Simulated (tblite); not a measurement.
# CH6N2Si (SMILES N/C=N/[SiH3]): GFN2-xTB

What is the energy change on altering one bond length of CH6N2Si at GFN2-xTB? The job is set up through a Python script.

The calculation is run with tblite 0.8.0.

13 further runs of the same task are left out: 13 set aside as unsound or not needed.

### Step 1. The structure to begin with

CH6N2Si: 10 atoms, total charge 0, spin state singlet. SMILES: `N/C=N/[SiH3]`. The shape is that of a GFN2-xTB optimisation. This is one conformer, not always the lowest.

Bond lengths: N1–C2 1.350 Å, C2–N3 1.259 Å, N3–Si4 1.707 Å, N1–H5 1.003 Å, N1–H6 1.006 Å, C2–H7 1.100 Å, Si4–H8 1.472 Å, Si4–H9 1.463 Å, Si4–H10 1.463 Å. Some angles: N1–C2–N3 121.9°, C2–N3–Si4 133.0°, N1–C2–H7 112.9°, N3–C2–H7 125.2°, C2–N1–H5 121.8°, C2–N1–H6 118.2°, N3–Si4–H8 116.2°, N3–Si4–H9 105.3°, N3–Si4–H10 105.1°, H5–N1–H6 119.3°.

### Step 2. Energy and forces at GFN2-xTB

File molecule.xyz:

```xyz
10

N     -0.925300     1.565850    -1.079950
C     -0.307860     0.411960    -0.750130
N      0.000030     0.139300     0.439380
Si     0.735230    -1.217690     1.169810
H     -1.086600     1.824910    -2.035740
H     -1.093210     2.239950    -0.351870
H     -0.129870    -0.242180    -1.616890
H      1.125330    -2.310790     0.264120
H     -0.247860    -1.718240     2.130270
H      1.930120    -0.693070     1.830990
```

File calc.py:

```python
# GFN2-xTB energy and gradient
import json
import numpy as np
from tblite.interface import Calculator
from tblite.interface import symbols_to_numbers

symbols = list(map(str, np.loadtxt("molecule.xyz", skiprows=2, usecols=0, dtype=str, ndmin=1)))
numbers = np.array(symbols_to_numbers(symbols))
positions = np.loadtxt("molecule.xyz", skiprows=2, usecols=(1, 2, 3), ndmin=2) / 0.52917721

calculator = Calculator("GFN2-xTB", numbers, positions, charge=0, uhf=0)
calculator.set("accuracy", 0.1)
calculator.add("spin-polarization", 1.0)
wfn = calculator.singlepoint()

print(f"Total energy: {wfn.get('energy') * 627.5095:.8f} kcal/mol")
eps = np.atleast_2d(wfn.get("orbital-energies")) * 27.211386
occ = np.atleast_2d(wfn.get("orbital-occupations"))
filled = occ.sum(axis=0) if eps.shape[0] == 1 else occ[0]
homo = np.nonzero(filled > 0.5)[0].max()
print("  MO   occupation   energy/eV")
for i in range(max(0, homo - 4), min(eps.shape[1], homo + 5)):
    print(f"{i + 1:4d} {filled[i]:10.4f} {eps[0, i]:12.4f}")
mu = wfn.get("dipole") * 2.541746
print(f"dipole: {np.linalg.norm(mu):.4f} D, components " + " ".join(f"{c:.4f}" for c in mu))
q = wfn.get("charges")
g = wfn.get("gradient")
print("atom     charge      dE/dx        dE/dy        dE/dz   (Eh/bohr)")
for i, s in enumerate(symbols):
    print(f"{s:<2}{i + 1:<3} {q[i]:9.4f} {g[i, 0]:12.7f} {g[i, 1]:12.7f} {g[i, 2]:12.7f}")
print(f"gradient norm {np.linalg.norm(g):.6f} Eh/bohr")
out = {k: np.asarray(wfn.get(k)).tolist() for k in ("energy", "gradient", "charges", "dipole", "orbital-energies", "orbital-occupations")}
out.update(symbols=symbols, positions=(positions * 0.529177210903).tolist())
json.dump(out, open("results.json", "w"))
```

Command:

```console
$ python calc.py
```

Standard output:

```text
------------------------------------------------------------
  cycle        total energy    energy error   density error
------------------------------------------------------------
      1     -12.58450743724  -1.2754205E+01   1.9052536E-01
      2     -12.76223282250  -1.7772539E-01   7.5137137E-02
      3     -12.77238437204  -1.0151550E-02   4.5711319E-02
      4     -12.77442802019  -2.0436482E-03   1.8861668E-02
      5     -12.77713254170  -2.7045215E-03   6.4776047E-03
      6     -12.77711064238   2.1899315E-05   4.0273303E-03
      7     -12.77719295982  -8.2317434E-05   9.9660009E-04
      8     -12.77719835471  -5.3948923E-06   4.5642515E-04
      9     -12.77719899888  -6.4417547E-07   2.4054683E-04
     10     -12.77719931494  -3.1605204E-07   7.3663795E-05
     11     -12.77719936560  -5.0666920E-08   1.5288464E-05
     12     -12.77719936758  -1.9823077E-09   1.3741173E-05
     13     -12.77719936829  -7.0298967E-10   1.6167332E-06
------------------------------------------------------------

 total:                                   0.014 sec
Total energy: -8017.81398699 kcal/mol
  MO   occupation   energy/eV
   8     1.0000     -12.0340
   9     1.0000     -11.2542
  10     1.0000     -10.9341
  11     1.0000     -10.4514
  12     1.0000      -9.6872
  13     0.0000      -5.8381
  14     0.0000      -3.8874
  15     0.0000      -3.6387
  16     0.0000      -3.5310
dipole: 3.5869 D, components -1.1111 1.9438 -2.8023
atom     charge      dE/dx        dE/dy        dE/dz   (Eh/bohr)
N 1     -0.2442    0.0000261    0.0000366   -0.0000127
C 2      0.1512   -0.0000912    0.0001320    0.0003283
N 3     -0.3620    0.0002265   -0.0001271    0.0002491
Si4      0.4542   -0.0000592    0.0001003    0.0000440
H 5      0.1747    0.0000460    0.0000270   -0.0003553
H 6      0.1894   -0.0002111    0.0002362    0.0002470
H 7     -0.0032    0.0000126   -0.0003430   -0.0004214
H 8     -0.1275    0.0000290   -0.0000699   -0.0001053
H 9     -0.1161   -0.0000312    0.0000126   -0.0000102
H 10    -0.1164    0.0000527   -0.0000048    0.0000365
gradient norm 0.000943 Eh/bohr
```

Run time: 0.32 s. Hardware: 1 thread of Intel Xeon at 2.50GHz (Skylake/Cascade Lake), shared host.

### Step 3. The distorted shape, same level

File run.py:

```python
import json
import numpy as np
from tblite.interface import Calculator

symbols = ["N", "C", "N", "Si", "H", "H", "H", "H", "H", "H"]
numbers = np.array([7, 6, 7, 14, 1, 1, 1, 1, 1, 1])
positions = np.array([
    [-1.035582, 1.769402, -1.189516],
    [-0.418142, 0.615512, -0.859696],
    [-0.110252, 0.342852, 0.329814],
    [0.735230, -1.217690, 1.169810],
    [-1.196882, 2.028462, -2.145306],
    [-1.203492, 2.443502, -0.461436],
    [-0.240152, -0.038628, -1.726456],
    [1.125330, -2.310790, 0.264120],
    [-0.247860, -1.718240, 2.130270],
    [1.930120, -0.693070, 1.830990],
]) / 0.52917721  # angstrom to bohr

tb = Calculator("GFN2-xTB", numbers, positions, charge=0, uhf=0)
tb.set("accuracy", 0.1)
tb.add("spin-polarization", 1.0)
wfn = tb.singlepoint()

print(f"E(total): {wfn.get('energy'):.8f} Eh")
eps = np.atleast_2d(wfn.get("orbital-energies")) * 27.211386
occ = np.atleast_2d(wfn.get("orbital-occupations"))
filled = occ.sum(axis=0) if eps.shape[0] == 1 else occ[0]
homo = np.nonzero(filled > 0.5)[0].max()
print("  MO   occupation   energy/eV")
for i in range(max(0, homo - 4), min(eps.shape[1], homo + 5)):
    print(f"{i + 1:4d} {filled[i]:10.4f} {eps[0, i]:12.4f}")
mu = wfn.get("dipole") * 2.541746
print(f"|mu|: {np.linalg.norm(mu):.4f} D, components " + " ".join(f"{c:.4f}" for c in mu))
q = wfn.get("charges")
g = wfn.get("gradient")
print("atom     charge      dE/dx        dE/dy        dE/dz   (Eh/bohr)")
for i, s in enumerate(symbols):
    print(f"{s:<2}{i + 1:<3} {q[i]:9.4f} {g[i, 0]:12.7f} {g[i, 1]:12.7f} {g[i, 2]:12.7f}")
print(f"gradient norm {np.linalg.norm(g):.6f} Eh/bohr")
out = {k: np.asarray(wfn.get(k)).tolist() for k in ("energy", "gradient", "charges", "dipole", "orbital-energies", "orbital-occupations")}
out.update(symbols=symbols, positions=(positions * 0.529177210903).tolist())
json.dump(out, open("results.json", "w"))
```

Command:

```console
$ python run.py
```

Standard output:

```text
------------------------------------------------------------
  cycle        total energy    energy error   density error
------------------------------------------------------------
      1     -12.51008423895  -1.2664091E+01   1.9129023E-01
      2     -12.72551641105  -2.1543217E-01   8.3635151E-02
      3     -12.74961436913  -2.4097958E-02   4.5599174E-02
      4     -12.74957108846   4.3280670E-05   2.6667363E-02
      5     -12.75447633154  -4.9052431E-03   5.0825864E-03
      6     -12.75449670943  -2.0377890E-05   2.1734212E-03
      7     -12.75450858021  -1.1870777E-05   1.7124268E-03
      8     -12.75452338617  -1.4805961E-05   3.6725555E-04
      9     -12.75452327334   1.1283004E-07   2.6721417E-04
     10     -12.75452390447  -6.3112513E-07   8.9645188E-05
     11     -12.75452395830  -5.3827211E-08   3.1265506E-05
     12     -12.75452396366  -5.3592029E-09   3.7755411E-06
     13     -12.75452396368  -2.1543656E-11   9.2494522E-07
------------------------------------------------------------

 total:                                   0.014 sec
E(total): -12.75452396 Eh
  MO   occupation   energy/eV
   8     1.0000     -11.5897
   9     1.0000     -11.2422
  10     1.0000     -11.1224
  11     1.0000     -10.2723
  12     1.0000      -9.2520
  13     0.0000      -5.3694
  14     0.0000      -4.8813
  15     0.0000      -4.0750
  16     0.0000      -3.9000
|mu|: 2.4485 D, components -0.5897 1.0403 -2.1366
atom     charge      dE/dx        dE/dy        dE/dz   (Eh/bohr)
N 1     -0.2498    0.0023682   -0.0036672   -0.0000864
C 2      0.1559   -0.0075013    0.0134764   -0.0066096
N 3     -0.3935   -0.0249060    0.0443705   -0.0299034
Si4      0.4631    0.0266332   -0.0478606    0.0304944
H 5      0.1681   -0.0003488    0.0002218   -0.0006795
H 6      0.1836   -0.0003880    0.0004036    0.0004211
H 7     -0.0154    0.0003105   -0.0001150    0.0021271
H 8     -0.1096    0.0014079   -0.0028343    0.0005229
H 9     -0.1011    0.0002771   -0.0024150    0.0019578
H 10    -0.1013    0.0021472   -0.0015801    0.0017557
gradient norm 0.088033 Eh/bohr
```

It took 0.27 s on 1 thread of Intel Xeon at 2.50GHz (Skylake/Cascade Lake), shared host.

### Step 4. Summary of results

At GFN2-xTB:

```
                                                          quantity         value
                                         first shape: total energy  -12.77720 Eh
                                        first shape: dipole moment        3.59 D
                                          first shape: HOMO energy      -9.69 eV
                                          first shape: LUMO energy      -5.84 eV
                                        first shape: HOMO–LUMO gap       3.85 eV
                             first shape: largest force on an atom    0.028 eV/Å
                                     distorted shape: total energy  -12.75452 Eh
                                    distorted shape: dipole moment        2.45 D
                                      distorted shape: HOMO energy      -9.25 eV
                                      distorted shape: LUMO energy      -5.37 eV
                                    distorted shape: HOMO–LUMO gap       3.88 eV
                         distorted shape: largest force on an atom    3.224 eV/Å
energy change with the N3–Si4 bond stretched from 1.707 to 1.964 Å      0.617 eV
```

In words: With the N3–Si4 bond stretched from 1.707 to 1.964 Å the energy rises by 0.62 eV (14.2 kcal/mol). Mulliken charges (first shape) run from -0.36 on N3 to +0.45 on Si4.
